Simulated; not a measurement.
# BC28: the cost of one run

Computed with an electronic-structure code (DFT PBE, scalar-relativistic, plane waves, PAW, unless a step's input says otherwise).

2 further runs of the same task are left out: 2 set aside as unsound or not needed.

**1. Starting point**

The structure is trigonal, space group R-3m (No. 166). The conventional cell has a = 2.467 Å, b = 2.467 Å, c = 25.727 Å, α = 90.00°, β = 90.00°, γ = 120.00°. C (site symmetry 3m) is surrounded by 3 C at 1.42 Å.

As a file:

```
C
1.0
     1.23326    0.71202    8.57567
    -1.23326    0.71202    8.57567
     0.00000   -1.42404    8.57567
C
4
Direct
  0.91756 0.91756 0.91756
  0.25089 0.25089 0.25089
  0.74911 0.74911 0.74911
  0.08244 0.08244 0.08244
```

It goes back to an entry of the Materials Project, which need not be the stable form.

It is the result of an earlier relaxation at this level (volume 11.30 Å³/atom; gap on the mesh: 0.07 eV).

**2. The defect cell, relaxed**

The supercell's rows are -3 1 2; -1 -2 3; -1 0 2 in vectors of the relaxed cell. Atom 29 is the B that will move.

input.yaml

```yaml
crystal:
  lattice:
    - [-4.9330325265, -4.2721314856, 0.0]
    - [1.2332581316, -6.4081972285, 0.0]
    - [-1.2332581316, -3.5601095714, 8.5756686354]
  atoms:
    - { symbol: C, position: [0.7967237231, 0.939580866, 0.7526859734] }
    - { symbol: C, position: [0.939580866, 0.5110094374, 0.7526859734] }
    - { symbol: C, position: [0.5110094374, 0.7967237231, 0.7526859734] }
    - { symbol: C, position: [0.6538665803, 0.3681522946, 0.7526859734] }
    - { symbol: C, position: [0.2252951517, 0.6538665803, 0.7526859734] }
    - { symbol: C, position: [0.3681522946, 0.2252951517, 0.7526859734] }
    - { symbol: C, position: [0.0824380089, 0.0824380089, 0.7526859734] }
    - { symbol: C, position: [0.4633937967, 0.6062509395, 0.7526757528] }
    - { symbol: C, position: [0.6062509395, 0.177679511, 0.7526757528] }
    - { symbol: C, position: [0.177679511, 0.4633937967, 0.7526757528] }
    - { symbol: C, position: [0.3205366538, 0.0348223681, 0.7526757528] }
    - { symbol: C, position: [0.8919652252, 0.3205366538, 0.7526757528] }
    - { symbol: C, position: [0.0348223681, 0.8919652252, 0.7526757528] }
    - { symbol: C, position: [0.7491080824, 0.7491080824, 0.7526757528] }
    - { symbol: C, position: [0.9651776319, 0.1080347748, 0.2473242472] }
    - { symbol: C, position: [0.1080347748, 0.6794633462, 0.2473242472] }
    - { symbol: C, position: [0.6794633462, 0.9651776319, 0.2473242472] }
    - { symbol: C, position: [0.822320489, 0.5366062033, 0.2473242472] }
    - { symbol: C, position: [0.3937490605, 0.822320489, 0.2473242472] }
    - { symbol: C, position: [0.5366062033, 0.3937490605, 0.2473242472] }
    - { symbol: C, position: [0.2508919176, 0.2508919176, 0.2473242472] }
    - { symbol: C, position: [0.6318477054, 0.7747048483, 0.2473140266] }
    - { symbol: C, position: [0.7747048483, 0.3461334197, 0.2473140266] }
    - { symbol: C, position: [0.3461334197, 0.6318477054, 0.2473140266] }
    - { symbol: C, position: [0.4889905626, 0.2032762769, 0.2473140266] }
    - { symbol: C, position: [0.060419134, 0.4889905626, 0.2473140266] }
    - { symbol: C, position: [0.2032762769, 0.060419134, 0.2473140266] }
    - { symbol: C, position: [0.9175619911, 0.9175619911, 0.2473140266] }
    - { symbol: B, position: [0.6741738982, 0.6817399495, 0.0084678485] }
basis:
  ecutwfc: 420
  xc_grid: 2
kpoints:
  mp_grid: { grid: [4, 4, 4], shift: [0.0, 0.0, 0.0] }
hamiltonian:
  xc: pbe
scf:
  occupations: { method: gaussian, width: 0.1 }
output:
  forces: true
  stress: false
  eigenvalues: true
relax:
  adjacent_minimum: "off"
  f_tol: 0.02
  max_steps: 60
```

Launch:

```sh
> dft run input.yaml --threads 4 --pin off --max-ram 10240MiB --backend cpu --events-out ev --progress --plain --runs-dir out
```

Q: Estimate wall time and peak memory on 4 threads of Intel Xeon 6975P-C (Granite Rapids), shared host.

About 5.3 min, with a peak of 1.4 GiB.
